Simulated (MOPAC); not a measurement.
# HfH2IO2F (SMILES [OH][Hf]([OH])([F])[I]) at PM6-D3

Aim: the vertical ionisation energy of HfH2IO2F at PM6-D3, from 2 runs. 

Program for the calculation: MOPAC 23.2.5.

## 1. The system as given

HfH2IO2F has 7 atoms, charge 0, and is taken as a singlet. As SMILES, `[OH][Hf]([OH])([F])[I]`. Geometry: optimised at PM6-D3. This is one conformer, not always the lowest.

Bond lengths: O1–Hf2 1.844 Å, Hf2–O3 1.844 Å, Hf2–F4 1.873 Å, Hf2–I5 2.572 Å, O1–H6 0.996 Å, O3–H7 0.995 Å. Angles: O1–Hf2–O3 105.8°, O1–Hf2–F4 98.7°, O1–Hf2–I5 120.2°, O3–Hf2–F4 98.7°, O3–Hf2–I5 120.2°, F4–Hf2–I5 109.0°, Hf2–O1–H6 177.2°, Hf2–O3–H7 177.2°.

## 2. Vibrational wavenumbers at PM6-D3

Contents of job.mop:

```
PM6-D3 FORCE THERMO AUX(PRECISION=6) T=10M THREADS=1

[OH][Hf]([OH])([F])[I]
O 0.396764 1 1.044275 1 1.167188 1
Hf -0.213714 1 -0.342407 1 0.115573 1
O 0.530847 1 -0.074001 1 -1.550262 1
F 0.936824 1 -1.688551 1 0.726217 1
I -2.643847 1 -1.157675 1 0.331146 1
H 0.770190 1 1.787805 1 1.713758 1
H 0.974448 1 0.083603 1 -2.427414 1
```

The run is started by

```bash
$ mopac job.mop
```

job.out, cut to the lines that bear on the results:

```text
MOPAC v23.2.5
PM6-D3 CALCULATION RESULTS
[...]
           Empirical Formula: H2 O2 Hf F I  =     7 atoms
      MOLECULAR POINT GROUP   :   Cs
[...]
 DIPOLE           X         Y         Z       TOTAL
 POINT-CHG.    -1.660     2.194    -1.451     3.110
 HYBRID        -0.176     0.233     0.369     0.470
 SUM           -1.835     2.426    -1.082     3.229
          GRADIENT NORM =   0.01089
[...]
          ZERO POINT ENERGY      15.384 KCAL/MOL
[...]
 FREQUENCY            80.00         O 1 -- Hf2         +28.2% (220.1%)      7.9%
[...]
 FREQUENCY            96.54         Hf2 -- O 3         +29.4% (151.7%)      2.4%
[...]
 FREQUENCY           720.29         Hf2 -- O 3         +29.4% ( 79.0%)     95.9%
[...]
 FREQUENCY           746.46         O 1 -- Hf2         +27.3% ( 71.1%)     89.6%
[...]
 FREQUENCY          2520.57         O 3 -- H 7         +49.8% ( 70.8%)    100.0%
[...]
 FREQUENCY          2530.89         O 1 -- H 6         +49.8% ( 70.5%)    100.0%
[...]
   TEMP. (K)   PARTITION FUNCTION   H.O.F.    ENTHALPY  HEAT CAPACITY ENTROPY
                                   KCAL/MOL   CAL/MOLE    CAL/K/MOL  CAL/K/MOL
 298.00  VIB.     0.1154D+03                  2993.0859    17.3289    19.4798
         ROT.     0.6901D+06                   888.2803     2.9808    29.6979
         INT.     0.7963D+08                  3881.3662    20.3097    49.1777
         TRA.     0.6560D+28                  1480.4672     4.9680    43.5208
         TOT.                     -293.873    5361.8333    25.2777    92.6985
 200.00  VIB.     0.2021D+02                  1483.2657    13.2852    13.3900
         ROT.     0.3794D+06                   596.1613     2.9808    28.5092
[...]
           FORCE CONSTANT IN CARTESIAN COORDINATES (Millidynes/A)
    ATOM   CHEMICAL       X               Y               Z
   NUMBER   SYMBOL  FORCE CONSTANT  FORCE CONSTANT  FORCE CONSTANT
      1       O        6.450042        0.557505        0.611468
      2      Hf        6.057388        5.565537        4.666091
      3       O        0.954344        6.053146        0.611525
      4       F        0.297814        0.380247        4.311720
      5       I        0.250540        0.400200        0.323510
      6       H        3.663758        0.237477        0.267446
      7       H        0.443263        3.457916        0.267502
[...]
 * JOB ENDED NORMALLY *
[...]
```

Wall time 0.24 s (1 thread of Intel Xeon Platinum 8259CL at 2.50GHz (Skylake/Cascade Lake), shared host).

## 3. The doublet cation: a single-point energy at PM6-D3

Contents of calc.mop:

```
PM6-D3 DOUBLET 1SCF CHARGE=1 DISP AUX(PRECISION=9) THREADS=1


O 0.396764 1 1.044275 1 1.167188 1
Hf -0.213714 1 -0.342407 1 0.115573 1
O 0.530847 1 -0.074001 1 -1.550262 1
F 0.936824 1 -1.688551 1 0.726217 1
I -2.643847 1 -1.157675 1 0.331146 1
H 0.770190 1 1.787805 1 1.713758 1
H 0.974448 1 0.083603 1 -2.427414 1
```

The run is started by

```bash
$ mopac calc.mop
```

calc.out, cut to the lines that bear on the results:

```text
MOPAC v23.2.5
PM6-D3 CALCULATION RESULTS
[...]
           Empirical Formula: H2 O2 Hf F I  =     7 atoms
      MOLECULAR POINT GROUP   :   Cs
[...]
     SCF FIELD WAS ACHIEVED
[...]
                              SUM =        -69.14530 KCAL/MOL = FINAL HEAT OF FORMATION
          TOTAL ENERGY            =      -1395.02802 EV
          ELECTRONIC ENERGY       =      -3201.19368 EV
          CORE-CORE REPULSION     =       1806.16566 EV
          COSMO AREA              =        138.89 SQUARE ANGSTROMS
          COSMO VOLUME            =        130.25 CUBIC ANGSTROMS
          IONIZATION POTENTIAL    =         15.514980 EV
          ALPHA SOMO LUMO (EV)    =        -16.217 -6.213
          BETA  SOMO LUMO (EV)    =        -15.515 -9.297
          NO. OF ALPHA ELECTRONS  =         16
          NO. OF BETA  ELECTRONS  =         15
          MOLECULAR WEIGHT        =        358.4075         POINT GROUP:  Cs
[...]
                             CARTESIAN COORDINATES
   1    O        0.396764000     1.044275000     1.167188000
   2   Hf       -0.213714000    -0.342407000     0.115573000
   3    O        0.530847000    -0.074001000    -1.550262000
   4    F        0.936824000    -1.688551000     0.726217000
   5    I       -2.643847000    -1.157675000     0.331146000
   6    H        0.770190000     1.787805000     1.713758000
   7    H        0.974448000     0.083603000    -2.427414000
           Empirical Formula: H2 O2 Hf F I  =     7 atoms
      MOLECULAR POINT GROUP   :   Cs
[...]
              NET ATOMIC CHARGES AND DIPOLE CONTRIBUTIONS
  ATOM NO.   TYPE          CHARGE      No. of ELECS.   s-Pop       p-Pop       d-Pop
    1          O          -0.254235        6.2542     1.56989     4.68434
    2         Hf           0.253942        3.7461     0.62912     0.72126     2.39568
    3          O          -0.255535        6.2555     1.56951     4.68602
    4          F          -0.126021        7.1260     1.92293     5.20310
    5          I           0.608514        6.3915     1.82355     4.56571     0.00223
    6          H           0.386637        0.6134     0.61336
    7          H           0.386698        0.6133     0.61330
 DIPOLE           X         Y         Z       TOTAL
 POINT-CHG.    -1.904     2.496    -1.112     3.331
 HYBRID        -0.119    -0.209     0.081     0.254
 SUM           -2.023     2.287    -1.031     3.223
[...]
 * JOB ENDED NORMALLY *
[...]
```

It took 0.06 s on 1 thread of Intel Xeon Platinum 8259CL at 2.50GHz (Skylake/Cascade Lake), shared host.

## 4. Outcome

At PM6-D3:

```
                                          quantity            value
                  run 2, PM6-D3: heat of formation  -293.9 kcal/mol
         run 2, PM6-D3: lowest harmonic wavenumber          80 cm⁻¹
        run 2, PM6-D3: highest harmonic wavenumber        2531 cm⁻¹
                  run 2, PM6-D3: zero-point energy      64.4 kJ/mol
                      doublet cation: total energy     -51.26633 Eh
        doublet cation: HOMO energy (over α and β)        -15.52 eV
        doublet cation: LUMO energy (over α and β)         -9.30 eV
                 doublet cation: dispersion energy     -5.87 kJ/mol
                 doublet cation: heat of formation   -69.1 kcal/mol
                              doublet cation: ⟨S²⟩            0.761
vertical ionisation energy (to the doublet cation)         9.745 eV
```

**Reading.** The vertical ionisation energy comes to 9.75 eV (225 kcal/mol). All 15 modes (run 2, PM6-D3) are real, so the shape is a minimum at this level.
